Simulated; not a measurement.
# YbNi2B2C (I4/mmm): equation of state

One table from this session's results is given with a row withheld; the runs are named, their logs left out.

Computed with an electronic-structure code (DFT PBE+U (U_eff = 6 eV on Yb 4f), scalar-relativistic, plane waves, PAW, unless a step's input says otherwise).

## The structure to begin with

It takes space group I4/mmm (No. 139, tetragonal). The conventional cell has a = 3.583 Å, b = 3.583 Å, c = 10.224 Å, α = 90.00°, β = 90.00°, γ = 90.00°. Around Yb (site symmetry 4/mmm) lie 4 C at 2.53 Å. Around Ni (site symmetry -4m2) lie 4 B at 2.09 Å. B (site symmetry 4mm) is surrounded by 1 C at 1.48 Å and 4 Ni at 2.09 Å. Around C (site symmetry 4/mmm) lie 2 B at 1.48 Å.

As a file:

```
Yb Ni B C
1.0
    -1.79158    1.79158    5.11221
     1.79158   -1.79158    5.11221
     1.79158    1.79158   -5.11221
Yb Ni B C
1 2 2 1
Direct
  0.50000 0.50000 0.00000
  0.75000 0.25000 0.50000
  0.25000 0.75000 0.50000
  0.14459 0.14459 0.00000
  0.85541 0.85541 0.00000
  0.00000 0.00000 0.00000
```

This cell comes from an earlier session at PBE+U (U_eff = 6 eV on Yb 4f): 10.939 Å³/atom at 0.00 GPa, on a 16×16×16 mesh.

Volume factors to run: 0.980, 1.020, 0.960, 1.040.

Set-up of the first run:

input.yaml

```yaml
crystal:
  lattice:
    - [-1.7795529418, 1.7795529418, 5.0778990418]
    - [1.7795529418, -1.7795529418, 5.0778990418]
    - [1.7795529418, 1.7795529418, -5.0778990418]
  atoms:
    - { symbol: Yb, position: [0.5, 0.5, 0.0] }
    - { symbol: Ni, position: [0.75, 0.25, 0.5], spin: 0.05 }
    - { symbol: Ni, position: [0.25, 0.75, 0.5], spin: 0.05 }
    - { symbol: B, position: [0.144593646, 0.144593646, 0.0] }
    - { symbol: B, position: [0.855406354, 0.855406354, 0.0] }
    - { symbol: C, position: [0.0, 0.0, 0.0] }
basis:
  ecutwfc: 420
  ecutrho_ratio: 4
kpoints:
  mp_grid: { grid: [16, 16, 16] }
hamiltonian:
  xc: pbe
  hubbard:
    sites:
      - { species: Yb, l: f, u_eff: 6.0, starting_ns: start.occupation_matrices }
    ns_hold: { iters: 6 }
scf:
  occupations: { method: gaussian, width: 0.05 }
  lower_state_search: "off"
output:
  forces: true
  stress: true
  eigenvalues: true
  populations: true
magnetization:
  spin_polarized: true
relax:
  f_tol: 0.01
  max_steps: 40
  cell: { stress_tol: 0.1, fix: [volume] }
```

start.occupation_matrices holds the open shells' occupation matrices from the neighbouring geometry.

Command:

```console
dft run input.yaml --threads 4 --pin off --max-ram 10240MiB --backend cpu --events-out ev --progress --plain --runs-dir out
```

Among the steps run: Volume × 0.980; Volume × 1.020; At 0.960 of the relaxed volume; Volume × 1.040.

One of the session's tables, all rows but one given; the rest of the session is left out.

| volume (Å³/atom) | energy (meV/atom) | pressure (GPa) |
| --- | --- | --- |
| 10.502 | 9.44 | 7.18 |
| 10.720 | ? | ? |
| 10.939 | 0.00 | 0.00 |
| 11.158 | 2.12 | -3.04 |
| 11.377 | 8.16 | -5.75 |

Q: Estimate the row for volume (Å³/atom) = 10.720 from the others.

Worked estimate for «energy (meV/atom)». A straight line through the neighbours (10.502, 9.44) and (10.939, 0.00) gives 9.44 + (0.00 − 9.44) × (10.720 − 10.502) / (10.939 − 10.502) = 4.73; a parabola fitted to 3 rows on both sides gives 2.45.

As computed: energy (meV/atom): 2.27; pressure (GPa): 3.40. In «energy (meV/atom)» the line misses by +2.46 and the parabola by +0.18.

volume (Å³/atom), energy (meV/atom) and a bar:
```
    10.50        9.4 ##############################
    10.72        2.3 #######
    10.94        0.0 
    11.16        2.1 #######
    11.38        8.2 ##########################
```

Caveats from the session: Warnings in the runs' records: filled band counts differ across k points, seeded moment not kept, stability check not made.

Run times: 5 of the runs behind this (inputs of 6 atoms) took 2.1 to 2.7 min of wall time each (median 2.7 min), on 4 threads of Arm Neoverse V2. The hosts were shared, and the program was a development build.
